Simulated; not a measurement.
# 120-atom supercell of corundum Ga2O3

Wanted: energy, pressure and frontier levels of the defect-free cell (PBEsol, HSE06 and r²SCAN).

All numbers are computed with an electronic-structure code (PAW, plane waves).

## 1. The system as built

120 atoms (48 Ga, 72 O); a = 10.000 Å, b = 10.000 Å, c = 13.448 Å, α = 90.00°, β = 90.00°, γ = 120.00°.

The runs, in order: (2) PBEsol single point at the Γ point alone, on 1 × data-centre GPU with 8 threads; (3) HSE06 single point at the Γ point alone, on 1 × data-centre GPU with 8 threads; (4) r²SCAN single point at the Γ point alone, on 1 × data-centre GPU with 8 threads.

## 2. PBEsol single point

Contents of in.yaml:

```yaml
crystal:
  lattice:
    - [10.000462, 0.000000, 0.000000]
    - [-5.000231, 8.660654, 0.000000]
    - [0.000000, 0.000000, 13.448050]
  atoms:
    - { symbol: Ga, position: [0.333333, 0.166667, 0.189046] }
    - { symbol: Ga, position: [0.333333, 0.666667, 0.189046] }
    - { symbol: Ga, position: [0.833333, 0.166667, 0.189046] }
    - { symbol: Ga, position: [0.833333, 0.666667, 0.189046] }
    - { symbol: Ga, position: [0.166667, 0.333333, 0.022380] }
    - { symbol: Ga, position: [0.166667, 0.833333, 0.022380] }
    - { symbol: Ga, position: [0.666667, 0.333333, 0.022380] }
    - { symbol: Ga, position: [0.666667, 0.833333, 0.022380] }
    - { symbol: Ga, position: [0.166667, 0.333333, 0.310954] }
    - { symbol: Ga, position: [0.166667, 0.833333, 0.310954] }
    - { symbol: Ga, position: [0.666667, 0.333333, 0.310954] }
    - { symbol: Ga, position: [0.666667, 0.833333, 0.310954] }
    - { symbol: Ga, position: [0.166667, 0.333333, 0.522379] }
    - { symbol: Ga, position: [0.166667, 0.833333, 0.522379] }
    - { symbol: Ga, position: [0.666667, 0.333333, 0.522379] }
    - { symbol: Ga, position: [0.666667, 0.833333, 0.522379] }
    - { symbol: Ga, position: [0.000000, 0.000000, 0.355713] }
    - { symbol: Ga, position: [0.000000, 0.500000, 0.355713] }
    - { symbol: Ga, position: [0.500000, 0.000000, 0.355713] }
    - { symbol: Ga, position: [0.500000, 0.500000, 0.355713] }
    - { symbol: Ga, position: [0.000000, 0.000000, 0.144287] }
    - { symbol: Ga, position: [0.000000, 0.500000, 0.144287] }
    - { symbol: Ga, position: [0.500000, 0.000000, 0.144287] }
    - { symbol: Ga, position: [0.500000, 0.500000, 0.144287] }
    - { symbol: Ga, position: [0.000000, 0.000000, 0.644287] }
    - { symbol: Ga, position: [0.000000, 0.500000, 0.644287] }
    - { symbol: Ga, position: [0.500000, 0.000000, 0.644287] }
    - { symbol: Ga, position: [0.500000, 0.500000, 0.644287] }
    - { symbol: Ga, position: [0.000000, 0.000000, 0.855713] }
    - { symbol: Ga, position: [0.000000, 0.500000, 0.855713] }
    - { symbol: Ga, position: [0.500000, 0.000000, 0.855713] }
    - { symbol: Ga, position: [0.500000, 0.500000, 0.855713] }
    - { symbol: Ga, position: [0.333333, 0.166667, 0.689046] }
    - { symbol: Ga, position: [0.333333, 0.666667, 0.689046] }
    - { symbol: Ga, position: [0.833333, 0.166667, 0.689046] }
    - { symbol: Ga, position: [0.833333, 0.666667, 0.689046] }
    - { symbol: Ga, position: [0.333333, 0.166667, 0.477621] }
    - { symbol: Ga, position: [0.333333, 0.666667, 0.477621] }
    - { symbol: Ga, position: [0.833333, 0.166667, 0.477621] }
    - { symbol: Ga, position: [0.833333, 0.666667, 0.477621] }
    - { symbol: Ga, position: [0.333333, 0.166667, 0.977621] }
    - { symbol: Ga, position: [0.333333, 0.666667, 0.977621] }
    - { symbol: Ga, position: [0.833333, 0.166667, 0.977621] }
    - { symbol: Ga, position: [0.833333, 0.666667, 0.977621] }
    - { symbol: Ga, position: [0.166667, 0.333333, 0.810954] }
    - { symbol: Ga, position: [0.166667, 0.833333, 0.810954] }
    - { symbol: Ga, position: [0.666667, 0.333333, 0.810954] }
    - { symbol: Ga, position: [0.666667, 0.833333, 0.810954] }
    - { symbol: O, position: [0.151396, 0.000000, 0.250000] }
    - { symbol: O, position: [0.151396, 0.500000, 0.250000] }
    - { symbol: O, position: [0.651396, 0.000000, 0.250000] }
    - { symbol: O, position: [0.651396, 0.500000, 0.250000] }
    - { symbol: O, position: [0.333333, 0.015271, 0.083333] }
    - { symbol: O, position: [0.333333, 0.515271, 0.083333] }
    - { symbol: O, position: [0.833333, 0.015271, 0.083333] }
    - { symbol: O, position: [0.833333, 0.515271, 0.083333] }
    - { symbol: O, position: [0.000000, 0.151396, 0.250000] }
    - { symbol: O, position: [0.000000, 0.651396, 0.250000] }
    - { symbol: O, position: [0.500000, 0.151396, 0.250000] }
    - { symbol: O, position: [0.500000, 0.651396, 0.250000] }
    - { symbol: O, position: [0.348604, 0.348604, 0.250000] }
    - { symbol: O, position: [0.348604, 0.848604, 0.250000] }
    - { symbol: O, position: [0.848604, 0.348604, 0.250000] }
    - { symbol: O, position: [0.848604, 0.848604, 0.250000] }
    - { symbol: O, position: [0.181937, 0.166667, 0.083333] }
    - { symbol: O, position: [0.181937, 0.666667, 0.083333] }
    - { symbol: O, position: [0.681937, 0.166667, 0.083333] }
    - { symbol: O, position: [0.681937, 0.666667, 0.083333] }
    - { symbol: O, position: [0.181937, 0.015271, 0.583333] }
    - { symbol: O, position: [0.181937, 0.515271, 0.583333] }
    - { symbol: O, position: [0.681937, 0.015271, 0.583333] }
    - { symbol: O, position: [0.681937, 0.515271, 0.583333] }
    - { symbol: O, position: [0.166667, 0.181937, 0.416667] }
    - { symbol: O, position: [0.166667, 0.681937, 0.416667] }
    - { symbol: O, position: [0.666667, 0.181937, 0.416667] }
    - { symbol: O, position: [0.666667, 0.681937, 0.416667] }
    - { symbol: O, position: [0.015271, 0.333333, 0.416667] }
    - { symbol: O, position: [0.015271, 0.833333, 0.416667] }
    - { symbol: O, position: [0.515271, 0.333333, 0.416667] }
    - { symbol: O, position: [0.515271, 0.833333, 0.416667] }
    - { symbol: O, position: [0.015271, 0.181937, 0.916667] }
    - { symbol: O, position: [0.015271, 0.681937, 0.916667] }
    - { symbol: O, position: [0.515271, 0.181937, 0.916667] }
    - { symbol: O, position: [0.515271, 0.681937, 0.916667] }
    - { symbol: O, position: [0.000000, 0.348604, 0.750000] }
    - { symbol: O, position: [0.000000, 0.848604, 0.750000] }
    - { symbol: O, position: [0.500000, 0.348604, 0.750000] }
    - { symbol: O, position: [0.500000, 0.848604, 0.750000] }
    - { symbol: O, position: [0.484729, 0.318063, 0.083333] }
    - { symbol: O, position: [0.484729, 0.818063, 0.083333] }
    - { symbol: O, position: [0.984729, 0.318063, 0.083333] }
    - { symbol: O, position: [0.984729, 0.818063, 0.083333] }
    - { symbol: O, position: [0.484729, 0.166667, 0.583333] }
    - { symbol: O, position: [0.484729, 0.666667, 0.583333] }
    - { symbol: O, position: [0.984729, 0.166667, 0.583333] }
    - { symbol: O, position: [0.984729, 0.666667, 0.583333] }
    - { symbol: O, position: [0.333333, 0.318063, 0.583333] }
    - { symbol: O, position: [0.333333, 0.818063, 0.583333] }
    - { symbol: O, position: [0.833333, 0.318063, 0.583333] }
    - { symbol: O, position: [0.833333, 0.818063, 0.583333] }
    - { symbol: O, position: [0.318063, 0.484729, 0.416667] }
    - { symbol: O, position: [0.318063, 0.984729, 0.416667] }
    - { symbol: O, position: [0.818063, 0.484729, 0.416667] }
    - { symbol: O, position: [0.818063, 0.984729, 0.416667] }
    - { symbol: O, position: [0.318063, 0.333333, 0.916667] }
    - { symbol: O, position: [0.318063, 0.833333, 0.916667] }
    - { symbol: O, position: [0.818063, 0.333333, 0.916667] }
    - { symbol: O, position: [0.818063, 0.833333, 0.916667] }
    - { symbol: O, position: [0.348604, 0.000000, 0.750000] }
    - { symbol: O, position: [0.348604, 0.500000, 0.750000] }
    - { symbol: O, position: [0.848604, 0.000000, 0.750000] }
    - { symbol: O, position: [0.848604, 0.500000, 0.750000] }
    - { symbol: O, position: [0.151396, 0.151396, 0.750000] }
    - { symbol: O, position: [0.151396, 0.651396, 0.750000] }
    - { symbol: O, position: [0.651396, 0.151396, 0.750000] }
    - { symbol: O, position: [0.651396, 0.651396, 0.750000] }
    - { symbol: O, position: [0.166667, 0.484729, 0.916667] }
    - { symbol: O, position: [0.166667, 0.984729, 0.916667] }
    - { symbol: O, position: [0.666667, 0.484729, 0.916667] }
    - { symbol: O, position: [0.666667, 0.984729, 0.916667] }
kpoints:
  mp_grid: { grid: [1, 1, 1] }
hamiltonian:
  xc: pbesol
scf:
  occupations: { method: fermi_dirac, width: 0.01 }
output:
  forces: true
  eigenvalues: true
  stress: true
  populations: true
  eigenstates: { kpoints: [[0, 0, 0]], e_range: [-6.0, 6.0], localisation: true }
```

Only the run's report was kept, not its log:

| item | value |
| --- | --- |
| plane waves | 22761 |
| k points | 1 |
| bands | 648 |
| electrons | 1056 |
| SCF iterations | 8 |
| free energy (eV) | -220099.9915 |
| E at zero smearing (eV) | -220099.9915 |
| Fermi energy (eV) | 10.286 |
| largest force (eV/Å) | 0.025 on atom 49 |
| pressure (GPa) | -0.20 |

It took 4.1 s on 1 × data-centre GPU with 8 threads, shared host; peak host memory 2.1 GiB.

Top filled level 8.862 eV, lowest empty level 11.698 eV: 2.84 eV apart at the Γ point alone.

Frontier states and how far they spread:

| level (eV) | spin | filling | atoms sharing it | main element | its share | largest atom |
| --- | --- | --- | --- | --- | --- | --- |
| -0.10 | both | 2.00 | 52.7 | O | 0.93 | – |
| -0.10 | both | 2.00 | 53.4 | O | 0.93 | – |
| -0.10 | both | 2.00 | 55.7 | O | 0.93 | – |
| -0.10 | both | 2.00 | 59.7 | O | 0.93 | – |
| 0.00 | both | 2.00 | 75.7 | O | 0.93 | – |
| 0.00 | both | 2.00 | 77.4 | O | 0.93 | – |
| 0.00 | both | 2.00 | 80.5 | O | 0.93 | – |
| 2.84 | both | 0.00 | 116.9 | O | 0.52 | – |

## 3. HSE06 on the same atoms

Changes to in.yaml since step 2:

```diff
@@ -129,3 +129,3 @@
 hamiltonian:
-  xc: pbesol
+  xc: hse06
 scf:
@@ -135,3 +135,2 @@
   eigenvalues: true
-  stress: true
   populations: true
```

Only the run's report was kept, not its log:

| item | value |
| --- | --- |
| plane waves | 22761 |
| k points | 1 |
| bands | 648 |
| electrons | 1056 |
| SCF iterations | 14 |
| outer exchange loops | 2 |
| free energy (eV) | -222493.0730 |
| E at zero smearing (eV) | -222493.0730 |
| Fermi energy (eV) | 10.117 |
| largest force (eV/Å) | 0.084 on atom 53 |

It took 59 s on 1 × data-centre GPU with 8 threads, shared host; peak host memory 5.6 GiB.

Top filled level 7.756 eV, lowest empty level 12.467 eV: 4.71 eV apart at the Γ point alone.

The states next to the gap (eigenstates.tsv), from the top filled level:

| level (eV) | spin | filling | atoms sharing it | main element | its share | largest atom |
| --- | --- | --- | --- | --- | --- | --- |
| -0.09 | both | 2.00 | 79.2 | O | 0.95 | – |
| -0.09 | both | 2.00 | 80.4 | O | 0.92 | – |
| -0.09 | both | 2.00 | 80.5 | O | 0.92 | – |
| -0.09 | both | 2.00 | 81.7 | O | 0.92 | – |
| 0.00 | both | 2.00 | 77.5 | O | 0.93 | – |
| 0.00 | both | 2.00 | 78.8 | O | 0.93 | – |
| 0.00 | both | 2.00 | 80.6 | O | 0.93 | – |
| 4.71 | both | 0.00 | 116.8 | O | 0.52 | – |

## 4. r²SCAN on the same atoms

Changes to in.yaml since step 3:

```diff
@@ -129,3 +129,3 @@
 hamiltonian:
-  xc: hse06
+  xc: r2scan
 scf:
```

Only the run's report was kept, not its log:

| item | value |
| --- | --- |
| plane waves | 29545 |
| k points | 1 |
| bands | 648 |
| electrons | 1056 |
| SCF iterations | 8 |
| free energy (eV) | -222931.0326 |
| E at zero smearing (eV) | -222931.0326 |
| Fermi energy (eV) | 10.378 |
| largest force (eV/Å) | 0.086 on atom 49 |

It took 5.5 s on 1 × data-centre GPU with 8 threads, shared host; peak host memory 3.6 GiB.

Top filled level 8.568 eV, lowest empty level 12.177 eV: 3.61 eV apart at the Γ point alone.

The states next to the gap (eigenstates.tsv), from the top filled level:

| level (eV) | spin | filling | atoms sharing it | main element | its share | largest atom |
| --- | --- | --- | --- | --- | --- | --- |
| -0.10 | both | 2.00 | 51.0 | O | 0.93 | – |
| -0.10 | both | 2.00 | 51.7 | O | 0.93 | – |
| -0.10 | both | 2.00 | 59.8 | O | 0.93 | – |
| -0.10 | both | 2.00 | 63.0 | O | 0.93 | – |
| 0.00 | both | 2.00 | 78.6 | O | 0.93 | – |
| 0.00 | both | 2.00 | 79.0 | O | 0.93 | – |
| 0.00 | both | 2.00 | 81.4 | O | 0.93 | – |
| 3.61 | both | 0.00 | 116.1 | O | 0.51 | – |

## 5. Outcome

```
 level         time  top filled to lowest empty (eV)  energy (eV/atom)  pressure (GPa)
PBEsol  4.1 s (GPU)                             2.84        -1834.1666           -0.20
 HSE06   59 s (GPU)                             4.71        -1854.1089               -
r²SCAN  5.5 s (GPU)                             3.61        -1857.7586               -
```

**What this shows.** At the same k points, PBEsol gives a spacing 1.87 eV smaller and r²SCAN gives a spacing 1.10 eV smaller than the 4.71 eV of HSE06. The HSE06 single point took about 14 times as long as the PBEsol one on the same kind of device. With one k point the spacing samples only the states that fold onto it, so it can exceed the gap over the zone.
